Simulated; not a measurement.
Born–Oppenheimer molecular dynamics of a periodic cell of 31 atoms, Na7C8S8N8 (host NaCSN, host structure Pnma, one Na atom removed). It goes on from the last frame of an earlier run, with new velocities.

All numbers below come from DFT LDA, scalar-relativistic, plane waves, PAW. Settings: cutoff 420 eV, k mesh 2x2x2, fermi-dirac smearing 0.05 eV, no spin polarisation.

| Item | Value |
| --- | --- |
| ensemble | NVE (velocity Verlet) |
| time step | 1.5 fs |
| steps asked | 230 |
| starting velocities drawn for | 1920 K |
| seed | 58498 |

First frame:

```xyz
31
Lattice="0.0000 4.1157 5.7130 13.5415 0.0000 5.7130 13.5415 4.1157 0.0000" Properties=species:S:1:pos:R:3
Na 18.889 5.315 5.125
Na 11.983 5.152 9.214
Na 21.308 3.138 5.899
Na 15.125 2.865 8.551
C 15.121 4.839 4.925
C 8.841 1.310 4.056
C 11.443 7.116 6.260
C 4.848 2.405 2.076
S 2.237 0.901 1.111
S 9.296 5.148 8.246
S 11.192 3.307 5.083
S 3.901 2.486 3.541
N 14.376 4.948 4.027
N 8.135 1.388 5.028
N 12.266 2.844 1.350
N 18.769 2.508 6.728
Na 5.129 5.028 5.099
Na 12.457 4.829 3.133
Na 8.015 3.482 5.795
C 14.580 0.695 5.731
C 21.641 4.884 9.317
C 12.005 3.090 6.558
C 18.636 7.000 7.797
S 16.132 4.079 5.982
S 22.672 4.864 7.982
S 23.963 7.346 10.695
S 17.612 2.698 3.454
N 13.908 4.454 10.572
N 7.267 5.078 4.423
N 12.440 3.152 7.655
N 19.208 7.059 6.764
```

What does the run give?

All steps were run.

```yaml
steps_done: 230
time_covered: 345 fs
mean_temperature_over_the_second_half: 1341 K
spread_of_the_potential_energy_over_the_second_half: 18.3 meV per atom
mean_potential_energy_of_the_second_half_above_the_start: 72.6 meV per atom
```

The conserved energy stayed within 0.74 meV per atom of its start (net change 0.039 meV per atom), so there is no drift, though single steps change it by up to 20 meV in the whole system, a sign of fast motions only just resolved. A run of 0.34 ps of so small a system gives no equilibrium averages. Limits of this set-up: coarse k mesh, odd electron count without spin.

What happens to the structure?

Mean squared displacements from the first frame to the last, about the centre of mass: Na 2.43 Å², C 2.19 Å², S 3.50 Å², N 3.01 Å². This is one draw of velocities; another would differ in detail.

How do temperature and energy run in time?


```csv
time (fs),T (K),potential energy less start (eV),conserved less start (meV/atom)
0.0,1920,0.000,0.00
16.5,1810,0.431,0.07
33.0,1710,0.817,0.12
49.5,1386,2.075,0.17
66.0,1477,1.720,0.07
82.5,1339,2.260,0.27
99.0,1322,2.324,0.16
115.5,1339,2.260,0.21
132.0,1490,1.665,-0.04
148.5,1670,0.971,0.02
165.0,1538,1.478,-0.10
181.5,1628,1.142,0.24
198.0,1406,2.006,0.40
214.5,1271,2.531,0.46
231.0,1083,3.255,0.29
247.5,1309,2.383,0.39
264.0,1395,2.041,0.21
280.5,1495,1.656,0.28
297.0,1406,1.999,0.16
313.5,1190,2.837,0.24
330.0,1263,2.550,0.01
```

Time of the run: 40 min on 4 threads of Arm Neoverse V1, on a shared host, peak memory 2.2 GiB.
